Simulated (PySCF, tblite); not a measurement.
# CH₃F₃Ge: bond homolysis

What do calculations give for the bond homolysis of CH₃F₃Ge (`F[C](F)(F)[GeH3]`)?

Computed with tblite 0.8.0 and PySCF 2.14.0 and routines of our own; the level stands in each step. Atoms count from 0.

## Step 1: The starting structure

8 atoms, charge 0, multiplicity 1; geometry from: start built from the parent or by distance geometry.

## Step 2: Relaxing the molecule with GFN2-xTB

The job: settings as JSON, then the geometry in Å.

```
{"job": {"kind": "relax", "xc": "GFN2-xTB", "basis": "xTB"}, "charge": 0, "multiplicity": 1}
F      1.648000    -0.331800    -1.141600
C      1.001100    -0.044400     0.027100
F      1.478000     1.133900     0.589000
F      1.260300    -1.023500     0.980200
Ge    -0.937900     0.042500    -0.101700
H     -1.355400     1.323400    -0.873200
H     -1.514300    -1.201100    -0.843000
H     -1.561800     0.119900     1.314100
```

Command:

```console
$ OMP_NUM_THREADS=1 python redox_run.py task.json out
```

The driver reads the jobs from task.json and runs them one after another.

What it wrote:

```text
step      E/eV     max force
  0    -538.25816    2.127
  1    -538.42079    1.118
  2    -538.51474    1.103
  3    -538.53782    0.556
  4    -538.54401    0.135
  5    -538.54498    0.134
  6    -538.54704    0.128
  7    -538.54774    0.093
  8    -538.54852    0.073
  9    -538.54904    0.083
 10    -538.54956    0.085
 11    -538.54993    0.064
 12    -538.55019    0.048
 13    -538.55041    0.045
 14    -538.55067    0.062
 15    -538.55104    0.065
 16    -538.55148    0.060
 17    -538.55178    0.041
 18    -538.55191    0.037
 19    -538.55197    0.030
 20    -538.55206    0.033
 21    -538.55218    0.033
 22    -538.55230    0.026
 23    -538.55236    0.018
 24    -538.55239    0.016
 25    -538.55241    0.015
 26    -538.55242    0.010
 27    -538.55243    0.006
```

Relaxation path:

| step | energy from step 0 (eV) | largest force (eV/Å) |
| --- | --- | --- |
| 0 | 0.0000 | 2.1271 |
| 1 | -0.1626 | 1.1182 |
| 2 | -0.2566 | 1.1033 |
| 3 | -0.2797 | 0.5557 |
| 4 | -0.2858 | 0.1354 |
| 5 | -0.2868 | 0.1336 |
| 6 | -0.2889 | 0.1278 |
| 7 | -0.2896 | 0.0927 |
| 8 | -0.2904 | 0.0727 |
| 9 | -0.2909 | 0.0826 |
| 10 | -0.2914 | 0.0855 |
| 11 | -0.2918 | 0.0637 |
| 12 | -0.2920 | 0.0484 |
| 13 | -0.2923 | 0.0453 |
| 14 | -0.2925 | 0.0624 |
| 15 | -0.2929 | 0.0653 |
| 16 | -0.2933 | 0.0601 |
| 17 | -0.2936 | 0.0410 |
| 18 | -0.2938 | 0.0369 |
| 19 | -0.2938 | 0.0301 |
| 20 | -0.2939 | 0.0331 |
| 21 | -0.2940 | 0.0328 |
| 22 | -0.2941 | 0.0262 |
| 23 | -0.2942 | 0.0183 |
| 24 | -0.2942 | 0.0159 |
| 25 | -0.2943 | 0.0150 |
| 26 | -0.2943 | 0.0105 |
| 27 | -0.2943 | 0.0064 |

Distances of close pairs at the start and the end, largest changes first:

| bond | before (Å) | after (Å) | change (Å) |
| --- | --- | --- | --- |
| Ge4–H6 | 1.558 | 1.488 | -0.070 |
| Ge4–H5 | 1.552 | 1.488 | -0.064 |
| Ge4–H7 | 1.549 | 1.488 | -0.061 |
| C1–Ge4 | 1.945 | 1.997 | +0.052 |
| C1–F3 | 1.391 | 1.344 | -0.046 |
| C1–F2 | 1.390 | 1.344 | -0.045 |
| F0–C1 | 1.366 | 1.345 | -0.022 |

The final coordinates are the input of the step that follows.

## Step 3: Infrared spectrum with GFN2-xTB

The job: settings as JSON, then the geometry in Å.

```
{"job": {"kind": "ir", "xc": "GFN2-xTB", "basis": "xTB"}, "charge": 0, "multiplicity": 1}
F      1.572545    -0.303691    -1.088214
C      0.965480    -0.051216     0.084726
F      1.497693     1.091270     0.552860
F      1.345645    -1.025318     0.929766
Ge    -1.019586     0.059183    -0.101713
H     -1.309775     1.292992    -0.881517
H     -1.452939    -1.169933    -0.820162
H     -1.580949     0.125538     1.275124
```

What it wrote:

```text
mode    cm-1     km/mol
  1      69.2      0.01
  2     165.0      1.29
  3     165.0      1.27
  4     298.7     35.82
  5     440.6     27.25
  6     440.7     27.14
  7     540.5     66.94
  8     541.0     67.08
  9     644.3      4.63
 10     723.4    268.62
 11     817.9     72.49
 12     818.8     72.97
 13    1028.7    241.01
 14    1029.4    241.04
 15    1109.5    104.52
 16    2047.2     39.32
 17    2135.4    347.29
 18    2136.4    347.21
ZPE 90.627  H(298)-E 110.692  G(298)-E 11.230 kJ/mol  S 333.60 J/(mol K)
```

The strongest bands and the atoms that carry them (share of the mass-weighted mode):

```csv
cm⁻¹,km/mol,atoms
723,268.6,"H5 32 %, H6 32 %, H7 32 %"
818,72.5,"H5 48 %, H6 37 %, H7 12 %"
819,73.0,"H7 53 %, H6 28 %, H5 17 %"
1029,241.0,"C1 70 %, F0 18 %"
1029,241.0,"C1 70 %, F3 16 %, F2 11 %"
1110,104.5,"C1 68 %, F3 10 %, F2 10 %"
2135,347.3,"H7 64 %, H6 22 %, H5 12 %"
2136,347.2,"H5 54 %, H6 44 %"
```

## Step 4: Relaxing the molecule at PBE0-D3(BJ)/def2-SVP

Settings changed since step 3:

```diff
@@ -1,2 +1,2 @@
-{"job": {"kind": "ir", "xc": "GFN2-xTB", "basis": "xTB"}, "charge": 0, "multiplicity": 1}
+{"job": {"xc": "PBE0", "basis": "def2-SVP", "d3": "d3bj", "grid": 1, "kind": "geom"}, "charge": 0, "multiplicity": 1}
 F      1.572545    -0.303691    -1.088214
```

What it wrote:

```text
step   0  E = -2415.32161517  max force = 0.016459
step   1  E = -2415.32377346  max force = 0.005149
step   2  E = -2415.32394389  max force = 0.001517
step   3  E = -2415.32396179  max force = 0.000548
step   4  E = -2415.32397577  max force = 0.000475
step   5  E = -2415.32398513  max force = 0.000215
optimisation converged
```

It took 21 s on 1 thread of Arm Neoverse V2, shared host.

Relaxation path:

```
step  energy from step 0 (eV)  largest force component (eV/Å)
   0                   0.0000                          0.8464
   1                  -0.0587                          0.2648
   2                  -0.0634                          0.0780
   3                  -0.0639                          0.0282
   4                  -0.0642                          0.0244
   5                  -0.0645                          0.0111
```

Close pairs (by a distance rule), those that changed most:

```
  bond  before (Å)  after (Å)  change (Å)
Ge4–H6       1.488      1.533      +0.045
Ge4–H5       1.488      1.533      +0.045
Ge4–H7       1.488      1.533      +0.045
 C1–F2       1.344      1.340      -0.005
 F0–C1       1.345      1.340      -0.005
 C1–F3       1.344      1.340      -0.005
C1–Ge4       1.997      1.996      -0.001
```

The next job starts from the end point, and lists it.

```
                         at the end point                value
  point group (found at 0.08 Å tolerance)                  C3v
rotational constants (GHz, main isotopes)  5.321, 1.917, 1.917
                        dipole moment (D)                 1.94
```

## Step 5: Harmonic vibrations (CH₃F₃Ge): PBE0-D3(BJ)/def2-SVP

The job: settings as JSON, then the geometry in Å.

```
{"job": {"xc": "PBE0", "basis": "def2-SVP", "d3": "d3bj", "grid": 2, "kind": "hessian"}, "charge": 0, "multiplicity": 1}
F      1.614785    -0.082878    -1.069523
C      0.981381    -0.036942     0.110375
F      1.446837     1.031306     0.771213
F      1.346842    -1.124680     0.802005
Ge    -0.998682     0.044821    -0.126228
H     -1.318180     1.304564    -0.938999
H     -1.421036    -1.224239    -0.875417
H     -1.631385     0.105197     1.268712
```

What it wrote:

```text
coarse grid: 35912 points
cycle   1  E = -2415.1925593757  dE = -2.284e-02  |g| = 8.957e-01  |ddm| = 2.834e+00
cycle   2  E = -2415.0529733456  dE =  1.396e-01  |g| = 1.300e+00  |ddm| = 1.347e+00
cycle   3  E = -2415.3234916755  dE = -2.705e-01  |g| = 6.187e-02  |ddm| = 8.244e-01
cycle   4  E = -2415.3238922640  dE = -4.006e-04  |g| = 2.954e-02  |ddm| = 4.897e-02
cycle   5  E = -2415.3239836713  dE = -9.141e-05  |g| = 3.011e-03  |ddm| = 1.838e-02
cycle   6  E = -2415.3239851019  dE = -1.431e-06  |g| = 3.750e-04  |ddm| = 2.692e-03
final grid: 75176 points
cycle   7  E = -2415.3239924842  dE = -2.096e-08  |g| = 3.367e-04  |ddm| = 7.988e-04
cycle   8  E = -2415.3239924791  dE =  5.165e-09  |g| = 4.032e-04  |ddm| = 5.668e-04
cycle   9  E = -2415.3239925027  dE = -2.368e-08  |g| = 3.361e-05  |ddm| = 2.803e-04
cycle  10  E = -2415.3239925030  dE = -2.183e-10  |g| = 8.852e-06  |ddm| = 3.531e-05
cycle  11  E = -2415.3239925030  dE = -2.046e-11  |g| = 1.371e-06  |ddm| = 6.590e-06
converged SCF energy = -2415.3239925030

mode    cm-1
  1     119.9
  2     209.5
  3     209.6
  4     313.2
  5     502.9
  6     503.2
  7     594.4
  8     594.7
  9     750.8
 10     816.9
 11     878.5
 12     878.6
 13    1195.0
 14    1196.0
 15    1228.4
 16    2188.0
 17    2200.6
 18    2201.0
ZPE 99.179  H(298)-E 117.751  G(298)-E 21.203 kJ/mol  S 323.82 J/(mol K)
```

Wall time 1.8 min (1 thread of Arm Neoverse V2, shared host); peak memory 1.5 GiB.

Zero-point energy 99.18 kJ/mol (xTB gave 90.63).

## Step 6: Single point (CH3F3Ge): M06-2X/def2-TZVP

Geometry: PBE0-D3(BJ)/def2-SVP.

Settings changed since step 5:

```diff
@@ -1,2 +1,2 @@
-{"job": {"xc": "PBE0", "basis": "def2-SVP", "d3": "d3bj", "grid": 2, "kind": "hessian"}, "charge": 0, "multiplicity": 1}
+{"job": {"kind": "sp", "xc": "M06-2X", "basis": "def2-TZVP", "grid": 3}, "charge": 0, "multiplicity": 1}
 F      1.614785    -0.082878    -1.069523
```

What it wrote:

```text
coarse grid: 35912 points
cycle   1  E = -2416.3204529683  dE =  4.143e-02  |g| = 9.292e-01  |ddm| = 2.234e+00
cycle   2  E = -2416.2797070691  dE =  4.075e-02  |g| = 1.138e+00  |ddm| = 9.101e-01
cycle   3  E = -2416.4603342558  dE = -1.806e-01  |g| = 6.182e-02  |ddm| = 4.495e-01
cycle   4  E = -2416.4607370524  dE = -4.028e-04  |g| = 3.458e-02  |ddm| = 4.506e-02
cycle   5  E = -2416.4608608701  dE = -1.238e-04  |g| = 4.966e-03  |ddm| = 1.794e-02
cycle   6  E = -2416.4608650624  dE = -4.192e-06  |g| = 1.245e-03  |ddm| = 5.035e-03
final grid: 106968 points
cycle   7  E = -2416.4614180312  dE = -7.564e-06  |g| = 1.860e-03  |ddm| = 8.749e-03
cycle   8  E = -2416.4614182479  dE = -2.167e-07  |g| = 1.680e-03  |ddm| = 1.704e-03
cycle   9  E = -2416.4614184575  dE = -2.096e-07  |g| = 1.480e-04  |ddm| = 6.693e-04
cycle  10  E = -2416.4614184630  dE = -5.533e-09  |g| = 8.469e-05  |ddm| = 1.818e-04
converged SCF energy = -2416.4614184630
```

Wall time 12 s (1 thread of Arm Neoverse V2, shared host); peak memory 0.84 GiB.

## Step 7: Geometry optimisation with GFN2-xTB

This step treats CH₂F₃Ge radical, labelled `F[C](F)(F)[GeH2]` (the label fixes atoms and charge, not where charge and spin sit).

The job: settings as JSON, then the geometry in Å.

```
{"job": {"kind": "relax", "xc": "GFN2-xTB", "basis": "xTB"}, "charge": 0, "multiplicity": 2}
F      1.631000    -0.089000    -1.074800
C      0.970700    -0.028300     0.087400
F      1.464300     1.023700     0.774400
F      1.344300    -1.110100     0.781400
Ge    -1.001900     0.041000    -0.114900
H     -1.432000    -1.226000    -0.884200
H     -1.631000     0.111000     1.257700
```

What it wrote:

```text
step      E/eV     max force
  0    -523.39419    1.572
  1    -523.44201    1.203
  2    -523.50492    0.429
  3    -523.51397    0.316
  4    -523.52079    0.225
  5    -523.52515    0.182
  6    -523.52870    0.195
  7    -523.53202    0.228
  8    -523.53597    0.231
  9    -523.53914    0.181
 10    -523.54101    0.126
 11    -523.54232    0.133
 12    -523.54392    0.125
 13    -523.54589    0.149
 14    -523.54775    0.145
 15    -523.54923    0.154
 16    -523.55031    0.120
 17    -523.55104    0.080
 18    -523.55143    0.050
 19    -523.55159    0.036
 20    -523.55173    0.042
 21    -523.55193    0.059
 22    -523.55216    0.062
 23    -523.55233    0.042
 24    -523.55241    0.021
 25    -523.55245    0.016
 26    -523.55247    0.011
 27    -523.55248    0.005
```

Step by step:

```csv
step,energy from step 0 (eV),largest force (eV/Å)
0,0.0000,1.5720
1,-0.0478,1.2029
2,-0.1107,0.4289
3,-0.1198,0.3160
4,-0.1266,0.2251
5,-0.1310,0.1816
6,-0.1345,0.1947
7,-0.1378,0.2275
8,-0.1418,0.2312
9,-0.1449,0.1813
10,-0.1468,0.1258
11,-0.1481,0.1327
12,-0.1497,0.1249
13,-0.1517,0.1493
14,-0.1536,0.1451
15,-0.1550,0.1545
16,-0.1561,0.1204
17,-0.1568,0.0798
18,-0.1572,0.0495
19,-0.1574,0.0358
20,-0.1575,0.0419
21,-0.1577,0.0588
22,-0.1580,0.0622
23,-0.1581,0.0422
24,-0.1582,0.0207
25,-0.1583,0.0156
26,-0.1583,0.0110
27,-0.1583,0.0046
```

Close pairs (by a distance rule), those that changed most:

```
  bond  before (Å)  after (Å)  change (Å)
C1–Ge4       1.984      2.052      +0.068
Ge4–H6       1.512      1.554      +0.042
 C1–F2       1.350      1.338      -0.012
Ge4–H5       1.543      1.554      +0.010
 C1–F3       1.338      1.348      +0.010
 F0–C1       1.338      1.338      +0.000
```

The end geometry stands in the next job.

## Step 8: Vibrational analysis with GFN2-xTB

The job: settings as JSON, then the geometry in Å.

```
{"job": {"kind": "ir", "xc": "GFN2-xTB", "basis": "xTB"}, "charge": 0, "multiplicity": 2}
F      1.665327    -0.093178    -1.067062
C      0.964118     0.013150     0.067619
F      1.492064     1.018723     0.775144
F      1.176169    -1.118004     0.770313
Ge    -1.065276     0.150627    -0.203183
H     -1.349508    -1.261329    -0.786334
H     -1.537485     0.012406     1.270484
```

What it wrote:

```text
mode    cm-1     km/mol
  1      71.3      0.74
  2     153.2      1.04
  3     162.0      0.13
  4     265.5     31.91
  5     440.8     18.33
  6     447.8     12.58
  7     550.4     49.56
  8     612.9     99.54
  9     628.6     10.43
 10     776.0    245.44
 11    1018.9    229.64
 12    1060.0    202.74
 13    1076.3    216.31
 14    1605.2    258.56
 15    1743.4    618.86
ZPE 63.475  H(298)-E 83.165  G(298)-E -20.425 kJ/mol  S 347.44 J/(mol K)
```

The strongest bands and the atoms that carry them (share of the mass-weighted mode):

```
cm⁻¹  km/mol                      atoms
 550    49.6           H6 42 %, H5 41 %
 613    99.5           H5 35 %, H6 34 %
 776   245.4           H5 47 %, H6 47 %
1019   229.6           C1 68 %, F3 28 %
1060   202.7  C1 70 %, F2 15 %, F0 15 %
1076   216.3  C1 64 %, F0 16 %, F2 16 %
1605   258.6           H5 50 %, H6 49 %
1743   618.9           H6 50 %, H5 49 %
```

## Step 9: Optimising the geometry at PBE0-D3(BJ)/def2-SVP

This step treats CH2F3Ge radical, labelled `F[C](F)(F)[GeH2]` (the label fixes atoms and charge, not where charge and spin sit).

Settings changed since step 8:

```diff
@@ -1,2 +1,2 @@
-{"job": {"kind": "ir", "xc": "GFN2-xTB", "basis": "xTB"}, "charge": 0, "multiplicity": 2}
+{"job": {"xc": "PBE0", "basis": "def2-SVP", "d3": "d3bj", "grid": 1, "kind": "geom"}, "charge": 0, "multiplicity": 2}
 F      1.665327    -0.093178    -1.067062
```

What it wrote:

```text
step   0  E = -2414.67883470  max force = 0.016330
step   1  E = -2414.68343840  max force = 0.007724
step   2  E = -2414.68395477  max force = 0.003154
step   3  E = -2414.68409326  max force = 0.000504
step   4  E = -2414.68410107  max force = 0.000279
optimisation converged
```

Run time: 26 s. Hardware: 1 thread of Arm Neoverse V2, shared host.

Step by step:

| step | energy from step 0 (eV) | largest force component (eV/Å) |
| --- | --- | --- |
| 0 | 0.0000 | 0.8397 |
| 1 | -0.1253 | 0.3972 |
| 2 | -0.1393 | 0.1622 |
| 3 | -0.1431 | 0.0259 |
| 4 | -0.1433 | 0.0143 |

Close pairs (by a distance rule), those that changed most:

| bond | before (Å) | after (Å) | change (Å) |
| --- | --- | --- | --- |
| C1–Ge4 | 2.052 | 2.007 | -0.045 |
| Ge4–H5 | 1.554 | 1.541 | -0.012 |
| Ge4–H6 | 1.554 | 1.541 | -0.012 |
| C1–F3 | 1.348 | 1.341 | -0.007 |
| C1–F2 | 1.338 | 1.337 | -0.001 |
| F0–C1 | 1.338 | 1.337 | -0.001 |

The final coordinates are the input of the step that follows.

```csv
at the end point,value
point group (found at 0.08 Å tolerance),Cs
"rotational constants (GHz, main isotopes)","5.449, 1.941, 1.923"
dipole moment (D),1.81
⟨S²⟩,0.752
```

(Continued in part 2 of 3.)
